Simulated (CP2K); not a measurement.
# C3H5F3O (2,2,2-trifluoroethyl methyl ether) at AM1

Aim: the energy difference between two shapes of C3H5F3O (2,2,2-trifluoroethyl methyl ether) at AM1, from 2 runs. 

Program for the calculation: CP2K 2026.2.

5 further runs of the same task are left out: 5 set aside as unsound or not needed.

## 1. Starting point

C3H5F3O has 12 atoms, charge 0, and is taken as a singlet. SMILES: `COCC(F)(F)F`. Geometry: a rough force-field guess. This is one conformer, not always the lowest.

Bond lengths: C1–O2 1.403 Å, O2–C3 1.443 Å, C3–C4 1.573 Å, C4–F5 1.360 Å, C4–F6 1.361 Å, C4–F7 1.331 Å, C1–H8 1.072 Å, C1–H9 1.084 Å, C1–H10 1.159 Å, C3–H11 1.074 Å, C3–H12 1.101 Å. Some angles: C1–O2–C3 110.8°, O2–C3–C4 111.5°, C3–C4–F5 110.2°, C3–C4–F6 110.4°, C3–C4–F7 110.6°, F5–C4–F6 107.6°, F5–C4–F7 109.4°, F6–C4–F7 108.5°, O2–C1–H8 112.4°, O2–C1–H9 110.4°.

## 2. A single-point energy at AM1

molecule.xyz reads:

```xyz
12

C     -0.506500    -1.866900     0.095400
O     -0.799200    -0.496600     0.168500
C      0.382700     0.292600    -0.079300
C      0.068300     1.833000    -0.025400
F      1.196800     2.551500    -0.271000
F     -0.847000     2.164500    -0.976400
F     -0.420100     2.169400     1.166400
H     -0.109600    -2.149000    -0.860000
H     -1.398600    -2.453800     0.279600
H      0.293600    -2.177000     0.874000
H      1.158400     0.115000     0.641900
H      0.799000     0.072200    -1.074400
```

gas.inp reads:

```
&GLOBAL
 PROJECT_NAME gas
 RUN_TYPE ENERGY
 PRINT_LEVEL MEDIUM
&END GLOBAL
&FORCE_EVAL
 METHOD QS
 &DFT
  ! Quickstep
  &QS
   METHOD AM1
   EPS_DEFAULT 1.0E-10
   &SE
    &COULOMB
     CUTOFF [angstrom] 50
     RC_RANGE [angstrom] 0
    &END COULOMB
    &EXCHANGE
     CUTOFF [angstrom] 50
     RC_RANGE [angstrom] 0
    &END EXCHANGE
   &END SE
  &END QS
  &POISSON
   PERIODIC NONE
   POISSON_SOLVER ANALYTIC
  &END POISSON
  ! self-consistent field
  &SCF
   SCF_GUESS ATOMIC
   EPS_SCF 1.0E-06
   MAX_SCF 150
   ADDED_MOS 4
   &DIAGONALIZATION
    ALGORITHM STANDARD
   &END DIAGONALIZATION
   &MIXING
    METHOD DIRECT_P_MIXING
    ALPHA 0.4
   &END MIXING
  &END SCF
  ! extra output
  &PRINT
   &MOMENTS
    PERIODIC F
    REFERENCE COM
    MAX_MOMENT 1
   &END MOMENTS
   &MO ON
    ENERGIES T
    OCCUPATION_NUMBERS T
    NDIGITS 6
    &EACH
     QS_SCF 0
    &END EACH
    ADD_LAST NUMERIC
   &END MO
   &HIRSHFELD OFF
   &END HIRSHFELD
  &END PRINT
 &END DFT
 ! atoms, cell and kinds
 &SUBSYS
  &CELL
   ABC 14.6 17 14.2
   PERIODIC NONE
  &END CELL
  &TOPOLOGY
   COORD_FILE_NAME molecule.xyz
   COORD_FILE_FORMAT XYZ
   &CENTER_COORDINATES
   &END CENTER_COORDINATES
  &END TOPOLOGY
 &END SUBSYS
&END FORCE_EVAL
```

On the command line:

```console
$ OMP_NUM_THREADS=1 cp2k.psmp gas.inp > gas.out
```

The log of the run:

```text
CP2K| version string:                                       CP2K version 2026.2
[...]
 GLOBAL| Method name                                                        CP2K
[...]
 GLOBAL| Run type                                                         ENERGY
[...]
                             - Atoms:                                         12
[...]
                             - Spherical basis functions:                     33
[...]
 Number of electrons:                                                         44
[...]
     1 P_Mix/Diag. 0.40E+00    0.0     0.76429287       -72.6445409325 -7.26E+01
[...]
    16 DIIS/Diag.  0.23E-06    0.0     0.00000036       -81.9404773319 -3.67E-12
  *** SCF run converged in    16 steps ***
  Core-core repulsion energy [eV]:                           4753.45286891302112
  Core Hamiltonian energy [eV]:                             -3672.97728697109778
  Two-electron integral energy [eV]:                        -6620.37872801737376
  Electronic energy [eV]:                                   -6983.16665097978512
  Total energy [eV]:                                        -2229.71378206676354
  Atomic reference energy [eV]:                              2220.96920753168661
  Heat of formation [kcal/mol]:                              -201.65469531280655
[...]
 SE_DIPOLE| Moment [Debye]         -1.64561358       2.65335780       0.25184163
 SE_DIPOLE| Derivative [a.u.]       0.00000000       0.00000000       0.00000000
 ENERGY| Total FORCE_EVAL ( QS ) energy [hartree]            -81.940477331862610
[...]
```

Wall time 0.22 s (1 thread of Arm Neoverse V2, shared host).

## 3. The distorted shape at the same level

molecule.xyz reads:

```xyz
12

C     -0.529890    -1.947057     0.196853
O     -0.767444    -0.594190     0.092188
C      0.483417     0.256754    -0.200891
C      0.117249     1.787408    -0.119628
F      1.091913     2.573939    -0.224738
F     -0.924758     2.234405    -1.089941
F     -0.531540     2.159541     1.175070
H     -0.023901    -1.980249    -0.796684
H     -1.386214    -2.553153     0.263681
H      0.421928    -2.289979     0.886868
H      1.212850     0.231749     0.569467
H      0.699985     0.203594    -1.110347
```

job.inp reads:

```
&GLOBAL
  PROJECT_NAME job
  RUN_TYPE ENERGY
  PRINT_LEVEL MEDIUM
&END GLOBAL
&FORCE_EVAL
  METHOD Quickstep
  &DFT
    CHARGE 0
    MULTIPLICITY 1
    ! Quickstep
    &QS
      METHOD AM1
      EPS_DEFAULT 1.0E-10
      &SE
        &COULOMB
          CUTOFF [angstrom] 50
          RC_RANGE [angstrom] 0
        &END COULOMB
        &EXCHANGE
          CUTOFF [angstrom] 50
          RC_RANGE [angstrom] 0
        &END EXCHANGE
      &END SE
    &END QS
    &POISSON
      PERIODIC NONE
      POISSON_SOLVER ANALYTIC
    &END POISSON
    ! SCF settings
    &SCF
      SCF_GUESS ATOMIC
      EPS_SCF 1.0E-06
      MAX_SCF 150
      ADDED_MOS 4
      &DIAGONALIZATION
        ALGORITHM STANDARD
      &END DIAGONALIZATION
      &MIXING
        METHOD DIRECT_P_MIXING
        ALPHA 0.4
      &END MIXING
    &END SCF
    &PRINT
      &MOMENTS
        PERIODIC F
        REFERENCE COM
        MAX_MOMENT 1
      &END MOMENTS
      &MO ON
        ENERGIES T
        OCCUPATION_NUMBERS T
        NDIGITS 6
        &EACH
          QS_SCF 0
        &END EACH
        ADD_LAST NUMERIC
      &END MO
      &HIRSHFELD OFF
      &END HIRSHFELD
    &END PRINT
  &END DFT
  &SUBSYS
    &CELL
      ABC [angstrom] 14.6 17.1 14.3
      PERIODIC NONE
    &END CELL
    &TOPOLOGY
      COORD_FILE_NAME molecule.xyz
      COORD_FILE_FORMAT XYZ
      &CENTER_COORDINATES
      &END CENTER_COORDINATES
    &END TOPOLOGY
  &END SUBSYS
&END FORCE_EVAL
```

On the command line:

```console
$ OMP_NUM_THREADS=1 cp2k.psmp -i job.inp -o job.out
```

The log of the run:

```text
CP2K| version string:                                       CP2K version 2026.2
[...]
 GLOBAL| Method name                                                        CP2K
[...]
 GLOBAL| Run type                                                         ENERGY
[...]
                             - Atoms:                                         12
[...]
                             - Spherical basis functions:                     33
[...]
 Number of electrons:                                                         44
[...]
     1 P_Mix/Diag. 0.40E+00    0.0     0.79664301       -72.7320451039 -7.27E+01
[...]
    17 DIIS/Diag.  0.27E-06    0.0     0.00000071       -81.8302681081 -3.88E-11
  *** SCF run converged in    17 steps ***
  Core-core repulsion energy [eV]:                           4669.24002636916885
  Core Hamiltonian energy [eV]:                             -3671.00832669776810
  Two-electron integral energy [eV]:                        -6449.89307249335889
  Electronic energy [eV]:                                   -6895.95486294444709
  Total energy [eV]:                                        -2226.71483657527870
  Atomic reference energy [eV]:                              2220.96920753168661
  Heat of formation [kcal/mol]:                              -132.49736388184974
[...]
 SE_DIPOLE| Moment [Debye]         -2.65529708       2.95398476       0.43897779
 SE_DIPOLE| Derivative [a.u.]       0.00000000       0.00000000       0.00000000
 ENERGY| Total FORCE_EVAL ( QS ) energy [hartree]            -81.830268108131349
[...]
```

Wall time 0.22 s (1 thread of Arm Neoverse V2, shared host).

## 4. Summary of results

At AM1:

| quantity | value |
| --- | --- |
| first shape: total energy | -81.94048 Eh |
| first shape: dipole moment | 3.13 D |
| first shape: HOMO energy | -11.29 eV |
| first shape: LUMO energy | 1.34 eV |
| first shape: HOMO–LUMO gap | 12.63 eV |
| first shape: heat of formation | -201.7 kcal/mol |
| distorted shape: total energy | -81.83027 Eh |
| distorted shape: dipole moment | 4.00 D |
| distorted shape: HOMO energy | -10.94 eV |
| distorted shape: LUMO energy | 0.95 eV |
| distorted shape: HOMO–LUMO gap | 11.89 eV |
| distorted shape: heat of formation | -132.5 kcal/mol |
| energy change with the atoms displaced | 2.999 eV |

With the atoms displaced the energy rises by 3.00 eV (289 kJ/mol). The first shape isn't relaxed at this level, so the change isn't measured from a minimum.
